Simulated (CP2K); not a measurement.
**CuF (fluorocopper): GFN1-xTB**

What is the energy change on altering one bond length of CuF (fluorocopper) at GFN1-xTB? 

The calculation is run with CP2K 2026.2.

17 further runs of the same task are left out: 16 that didn't finish, 1 set aside as unsound or not needed.

### 1 The molecule

CuF has 2 atoms, charge 0, and is taken as a singlet. SMILES: `[F][Cu]`. The shape is that of a PBE0-D4/def2-TZVP optimisation.

Bond lengths: F1–Cu2 1.765 Å.

### 2 The energy at GFN1-xTB

File mol.inp:

```
&FORCE_EVAL
    METHOD Quickstep
    &DFT
        &QS
            METHOD XTB
            EPS_DEFAULT 1.0E-10
            &XTB
                GFN_TYPE 1
                CHECK_ATOMIC_CHARGES F
            &END XTB
        &END QS
        &POISSON
            PERIODIC NONE
            POISSON_SOLVER ANALYTIC
        &END POISSON
        &SCF
            SCF_GUESS ATOMIC
            EPS_SCF 1.0E-07
            MAX_SCF 50
            &OT
                MINIMIZER DIIS
                PRECONDITIONER FULL_ALL
            &END OT
            &OUTER_SCF
                EPS_SCF 1.0E-07
                MAX_SCF 10
            &END OUTER_SCF
        &END SCF
        &PRINT
            &MOMENTS
                PERIODIC F
                REFERENCE COM
                MAX_MOMENT 1
            &END MOMENTS
            &MO_CUBES
                NLUMO 1
                NHOMO -1
                WRITE_CUBE F
            &END MO_CUBES
            &HIRSHFELD OFF
            &END HIRSHFELD
        &END PRINT
    &END DFT
    &SUBSYS
        &CELL
            ABC 13.5 12.5 12.8
            PERIODIC NONE
        &END CELL
        &COORD
            F      0.751010    -0.268940     0.377080
            Cu    -0.751010     0.268940    -0.377080
        &END COORD
        &TOPOLOGY
            &CENTER_COORDINATES
            &END CENTER_COORDINATES
        &END TOPOLOGY
    &END SUBSYS
&END FORCE_EVAL

&GLOBAL
    PROJECT mol
    RUN_TYPE ENERGY
    PRINT_LEVEL MEDIUM
&END GLOBAL
```

Command:

```bash
$ OMP_NUM_THREADS=1 cp2k.psmp -i mol.inp > mol.out 2>&1
```

Log:

```text
CP2K| version string:                                       CP2K version 2026.2
[...]
 GLOBAL| Method name                                                        CP2K
[...]
 GLOBAL| Run type                                                         ENERGY
[...]
                             - Atoms:                                          2
[...]
                             - Spherical basis functions:                     13
[...]
 Number of electrons:                                                         18
[...]
     1 OT DIIS     0.15E+00    0.0     0.09215595        -9.5624242841 -9.56E+00
[...]
    12 OT DIIS     0.15E+00    0.0     0.00000002        -9.6182443193 -1.82E-11
  *** SCF run converged in    12 steps ***
[...]
 TB_DIPOLE| Moment [Debye]         -3.19878441       1.14549883      -1.60610062
 TB_DIPOLE| Derivative [a.u.]       0.00000000       0.00000000       0.00000000
[...]
 ENERGY| Total FORCE_EVAL ( QS ) energy [hartree]             -9.618244319341199
[...]
```

Wall time 0.46 s (1 thread of Arm Neoverse V1, shared host).

### 3 The distorted shape, same level

File qs.inp:

```
&FORCE_EVAL
    METHOD QS
    &DFT
        &QS
            METHOD XTB
            EPS_DEFAULT 1.0E-10
            &XTB
                GFN_TYPE 1
                CHECK_ATOMIC_CHARGES F
            &END XTB
        &END QS
        &POISSON
            PERIODIC NONE
            POISSON_SOLVER ANALYTIC
        &END POISSON
        # self-consistent field
        &SCF
            SCF_GUESS ATOMIC
            EPS_SCF 1.0E-07
            MAX_SCF 50
            &OT
                MINIMIZER DIIS
                PRECONDITIONER FULL_ALL
            &END OT
            &OUTER_SCF
                EPS_SCF 1.0E-07
                MAX_SCF 10
            &END OUTER_SCF
        &END SCF
        &PRINT
            &MOMENTS
                PERIODIC F
                REFERENCE COM
                MAX_MOMENT 1
            &END MOMENTS
            &MO_CUBES
                NLUMO 1
                NHOMO -1
                WRITE_CUBE F
            &END MO_CUBES
            &HIRSHFELD OFF
            &END HIRSHFELD
        &END PRINT
    &END DFT
    &SUBSYS
        # box in angstrom
        &CELL
            ABC 14.3 12.8 13.1
            PERIODIC NONE
        &END CELL
        &COORD
            F      1.501988    -0.537869     0.754144
            Cu    -0.751010     0.268940    -0.377080
        &END COORD
        &TOPOLOGY
            &CENTER_COORDINATES
            &END CENTER_COORDINATES
        &END TOPOLOGY
    &END SUBSYS
&END FORCE_EVAL

&GLOBAL
    PROJECT_NAME qs
    RUN_TYPE ENERGY
    PRINT_LEVEL MEDIUM
&END GLOBAL
```

Command:

```bash
$ OMP_NUM_THREADS=1 cp2k.psmp qs.inp > qs.out
```

Log:

```text
CP2K| version string:                                       CP2K version 2026.2
[...]
 GLOBAL| Method name                                                        CP2K
[...]
 GLOBAL| Run type                                                         ENERGY
[...]
                             - Atoms:                                          2
[...]
                             - Spherical basis functions:                     13
[...]
 Number of electrons:                                                         18
[...]
     1 OT DIIS     0.15E+00    0.0     0.10344291        -9.4606353556 -9.46E+00
[...]
    19 OT DIIS     0.15E+00    0.0     5.4843E-09        -9.5367414987 -4.62E-14
  *** SCF run converged in    19 steps ***
[...]
 TB_DIPOLE| Moment [Debye]         -5.51993403       1.97671389      -2.77154345
 TB_DIPOLE| Derivative [a.u.]       0.00000000       0.00000000       0.00000000
[...]
 ENERGY| Total FORCE_EVAL ( QS ) energy [hartree]             -9.536741498747549
[...]
```

Run time: 0.52 s. Hardware: 1 thread of Arm Neoverse V1, shared host.

### 4 Results

At GFN1-xTB:

| quantity | value |
| --- | --- |
| first shape: total energy | -9.61824 Eh |
| first shape: dipole moment (from atomic charges alone) | 3.76 D |
| first shape: HOMO energy | -11.37 eV |
| first shape: dispersion energy | -0.34 kJ/mol |
| distorted shape: total energy | -9.53674 Eh |
| distorted shape: dipole moment (from atomic charges alone) | 6.49 D |
| distorted shape: HOMO energy | -11.04 eV |
| distorted shape: dispersion energy | -0.51 kJ/mol |
| energy change with the F1–Cu2 bond stretched from 1.765 to 2.647 Å | 2.218 eV |

In words: With the F1–Cu2 bond stretched from 1.765 to 2.647 Å the energy rises by 2.22 eV (214 kJ/mol). The first shape isn't relaxed at this level, so the change isn't measured from a minimum. A restricted reference can't describe the breaking bond well at this length. The dipole (first shape) comes from point charges on the atoms alone, without atomic dipoles, so it is partial. The dipole (distorted shape) comes from point charges on the atoms alone, without atomic dipoles, so it is partial.
